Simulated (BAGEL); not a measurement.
# A workflow on SnF4 (SMILES [F][Sn]([F])([F])[F])

We compute a single-point energy (HF/ANO-RCC-VDZP), then a single-point energy (NEVPT2(2,2)/ANO-RCC-VDZP) of SnF4. 

Program for the calculation: BAGEL 1.2.2.

1 further run of the same task is left out (set aside as unsound or not needed).

## 1. The structure to begin with

SnF4: 5 atoms, total charge 0, spin state singlet. SMILES: `[F][Sn]([F])([F])[F]`. The Sn2–F5 distance was set to 5.254 Å, away from the relaxed value. At this shape a bond of the SMILES string is far longer than usual.

Bond lengths: F1–Sn2 1.876 Å, Sn2–F3 1.876 Å, Sn2–F4 1.876 Å. Angles: F1–Sn2–F3 109.5°, F1–Sn2–F4 109.5°, F3–Sn2–F4 109.5°.

## 2. The energy at HF/ANO-RCC-VDZP (DKH2, density fitting with AutoAux) (run 1)

Input file calc.json:

```json
{ "bagel": [

{
  "title": "molecule",
  "basis": "ano-rcc-vdzp.json",
  "df_basis": "ano-rcc-vdzp-autoaux.json",
  "angstrom": true,
  "dkh": true,
  "geometry": [
    { "atom": "F", "xyz": [   -2.862376,   -2.223018,    2.446719 ] },
    { "atom": "Sn", "xyz": [   -2.982776,   -1.366318,    0.781719 ] },
    { "atom": "F", "xyz": [   -4.278076,   -0.011618,    0.868119 ] },
    { "atom": "F", "xyz": [   -3.470276,   -2.615418,   -0.530781 ] },
    { "atom": "F", "xyz": [    1.672500,    0.736200,   -0.447200 ] }
  ]
},
{ "title": "hf" },
{ "title": "print", "file": "orbitals.molden", "orbitals": true }

]}
```

The basis set ANO-RCC-VDZP is read from a file made from the Basis Set Exchange's data (not shown).

The run is started by

```console
$ BAGEL_NUM_THREADS=1 BAGEL calc.json > calc.out
```

Output:

```text
* using 1 threads per process

  ===============================================================
  ===============================================================

  *** Geometry ***

  { "atom" : "F", "xyz" : [     -5.409107,     -4.200895,      4.623629 ] },
  { "atom" : "Sn", "xyz" : [     -5.636630,     -2.581967,      1.477235 ] },
  { "atom" : "F", "xyz" : [     -8.084392,     -0.021955,      1.640507 ] },
  { "atom" : "F", "xyz" : [     -6.557871,     -4.942424,     -1.003031 ] },
  { "atom" : "F", "xyz" : [      3.160567,      1.391216,     -0.845086 ] },

  Number of auxiliary basis functions:     1162

  Since a DF basis is specified, we compute 2- and 3-index integrals:
    o Being stored without compression. Storage requirement is 0.091 GB

  Number of basis functions:       99
  Number of electrons      :       86

    * METHOD: MOLECULE                             2.68

  *** RHF ***

  === Nuclear Repulsion ===
   488.9774417239

      * DIIS with orbital gradients will be used.

  === RHF iteration (ano-rcc-vdzp.json) ===
      0      -6569.80713443          0.02784935           0.84
      1      -6564.69637725          0.06286639           0.84
      2      -6570.26683873          0.01509536           0.84
      3      -6570.45060919          0.00190044           0.84
      4      -6570.46377514          0.00112580           0.84
      5      -6570.46554342          0.00343256           0.84
      6      -6570.46655169          0.00327007           0.84
      7      -6570.47272644          0.00210990           0.82
      8      -6570.47775872          0.00010608           0.84
      9      -6570.47777805          0.00012007           0.84
     10      -6570.47778936          0.00007063           0.84
     11      -6570.47779299          0.00003564           0.85
     12      -6570.47779427          0.00000295           0.84
     13      -6570.47779428          0.00000133           0.84
     14      -6570.47779429          0.00000054           0.84
     15      -6570.47779429          0.00000028           0.84
     16      -6570.47779428          0.00000013           0.84
     17      -6570.47779428          0.00000009           0.84
     18      -6570.47779429          0.00000008           0.84
     19      -6570.47779428          0.00000008           0.84
     20      -6570.47779428          0.00000008           0.84
     21      -6570.47779428          0.00000006           0.84
     22      -6570.47779429          0.00000004           0.84
     23      -6570.47779428          0.00000003           0.83
     24      -6570.47779429          0.00000001           0.82
    * SCF iteration converged.

    * Permanent dipole moment:
           (    3.711669,     1.676127,    -0.979658) a.u.

    * METHOD: HF                                  23.31

    * METHOD: PRINT                                0.02

  ===============================================================
```

Wall time 26 s (1 thread of Arm Neoverse V1, shared host); peak memory 0.36 GiB.

## 3. A single-point energy at NEVPT2(2,2)/ANO-RCC-VDZP (DKH2, density fitting with AutoAux) (run 2)

Input file job.json:

```json
{ "bagel": [

{
  "title": "molecule",
  "basis": "ano-rcc-vdzp.json",
  "df_basis": "ano-rcc-vdzp-autoaux.json",
  "angstrom": true,
  "dkh": true,
  "geometry": [
    { "atom": "F", "xyz": [      -2.862376,      -2.223018,       2.446719 ] },
    { "atom": "Sn", "xyz": [      -2.982776,      -1.366318,       0.781719 ] },
    { "atom": "F", "xyz": [      -4.278076,      -0.011618,       0.868119 ] },
    { "atom": "F", "xyz": [      -3.470276,      -2.615418,      -0.530781 ] },
    { "atom": "F", "xyz": [       1.672500,       0.736200,      -0.447200 ] }
  ]
},

{ "title": "hf" },

{ "title": "nevpt2", "nstate": 1, "nact": 2, "nclosed": 42, "active": [43, 45], "maxiter": 200, "natocc": true, "ncore": 22 },

{ "title": "print", "file": "orbitals.molden", "orbitals": true }

]}
```

The basis set ANO-RCC-VDZP is read from a file made from the Basis Set Exchange's data (not shown).

The run is started by

```console
$ BAGEL_NUM_THREADS=1 BAGEL job.json > job.out
```

Output:

```text
* using 1 threads per process

  ===============================================================
  ===============================================================

  *** Geometry ***

  { "atom" : "F", "xyz" : [     -5.409107,     -4.200895,      4.623629 ] },
  { "atom" : "Sn", "xyz" : [     -5.636630,     -2.581967,      1.477235 ] },
  { "atom" : "F", "xyz" : [     -8.084392,     -0.021955,      1.640507 ] },
  { "atom" : "F", "xyz" : [     -6.557871,     -4.942424,     -1.003031 ] },
  { "atom" : "F", "xyz" : [      3.160567,      1.391216,     -0.845086 ] },

  Number of auxiliary basis functions:     1162

  Since a DF basis is specified, we compute 2- and 3-index integrals:
    o Being stored without compression. Storage requirement is 0.091 GB

  Number of basis functions:       99
  Number of electrons      :       86

    * METHOD: MOLECULE                             2.69

  *** RHF ***

  === Nuclear Repulsion ===
   488.9774417239

      * DIIS with orbital gradients will be used.

  === RHF iteration (ano-rcc-vdzp.json) ===
      0      -6569.80713443          0.02784935           0.83
      1      -6564.69637725          0.06286639           0.84
      2      -6570.26683873          0.01509536           0.84
      3      -6570.45060919          0.00190044           0.84
      4      -6570.46377514          0.00112580           0.84
      5      -6570.46554342          0.00343256           0.84
      6      -6570.46655169          0.00327007           0.84
      7      -6570.47272644          0.00210990           0.84
      8      -6570.47775872          0.00010608           0.83
      9      -6570.47777805          0.00012007           0.83
     10      -6570.47778936          0.00007063           0.84
     11      -6570.47779299          0.00003564           0.83
     12      -6570.47779427          0.00000295           0.84
     13      -6570.47779428          0.00000133           0.83
     14      -6570.47779429          0.00000054           0.84
     15      -6570.47779429          0.00000028           0.83
     16      -6570.47779428          0.00000013           0.85
     17      -6570.47779428          0.00000009           0.83
     18      -6570.47779429          0.00000008           0.84
     19      -6570.47779428          0.00000008           0.84
     20      -6570.47779428          0.00000008           0.83
     21      -6570.47779428          0.00000006           0.84
     22      -6570.47779429          0.00000004           0.84
     23      -6570.47779428          0.00000003           0.84
     24      -6570.47779429          0.00000001           0.84
    * SCF iteration converged.

    * Permanent dipole moment:
           (    3.711669,     1.676127,    -0.979658) a.u.

    * METHOD: HF                                  23.24

    * freezing 22 orbitals
  ---------------------------
      CASSCF calculation
  ---------------------------

    ==== Active orbitals : =====
         Orbital 43
         Orbital 45
    ============================

    * nstate   :      1
    * nclosed  :     42
    * nact     :      2
    * nvirt    :     55
  === CASSCF iteration (ano-rcc-vdzp.json) ===

    * Using the second-order algorithm

      0  0     -6570.47781489     7.33e-06      0.25

      1  0     -6570.52162816     5.88e-03      2.99

      2  0     -6570.65795129     7.65e-03      3.69

      3  0     -6570.68686239     1.53e-03      3.83

      4  0     -6570.68841508     3.46e-04      3.71

      5  0     -6570.68849578     8.00e-05      3.73

      6  0     -6570.68850007     1.84e-05      3.71

      7  0     -6570.68850030     4.25e-06      4.76

      8  0     -6570.68850032     9.80e-07      3.70

      9  0     -6570.68850032     2.26e-07      3.55

     10  0     -6570.68850032     5.21e-08      3.43

     11  0     -6570.68850032     1.20e-08      3.25

     12  0     -6570.68850032     2.78e-09      3.09

    * Second-order optimization converged. *

     guess   0:   closed 1.                   open ..

  === FCI iteration ===

      0  0     -6570.41583614     1.46e-01      0.00
      1  0     -6570.66501516     5.12e-02      0.00
      2  0 *   -6570.68850032     3.73e-16      0.00

     * ci vector, state   0, <S^2> = 0.0000
       2.     0.7132111363
       .2    -0.7009492671

  === DF-NEVPT2 calculation ===

    * 3-index integral transformation done
    * assembly done

      NEVPT2 correlation energy:   -1.1919539582      0.41

          (+0)     -1.0035849619
          (+0)'    -0.0661806361
          (+1)     -0.0364739102
          (+1)'    -0.0073854701
          (+2)     -0.0000013553
          (-1)     -0.0704564610
          (-1)'    -0.0078678605
          (-2)     -0.0000033033

      NEVPT2 total energy:       -6571.8804542752

    * METHOD: NEVPT2                              48.32

    * METHOD: PRINT                                0.02

  ===============================================================
```

Wall time 74 s (1 thread of Arm Neoverse V1, shared host); peak memory 0.39 GiB.

## 4. Summary of results

| quantity | value |
| --- | --- |
| run 1, HF/ANO-RCC-VDZP: total energy | -6570.47779 Eh |
| run 1, HF/ANO-RCC-VDZP: dipole moment | 10.65 D |
| run 1, HF/ANO-RCC-VDZP: HOMO energy | -9.74 eV |
| run 1, HF/ANO-RCC-VDZP: LUMO energy | -6.45 eV |
| run 1, HF/ANO-RCC-VDZP: HOMO–LUMO gap | 3.30 eV |
| run 2, NEVPT2(2,2)/ANO-RCC-VDZP: total energy | -6571.88045 Eh |

One bond (run 1, HF/ANO-RCC-VDZP) is far stretched, which a spin-restricted single reference describes badly; a broken-symmetry solution may lie lower.
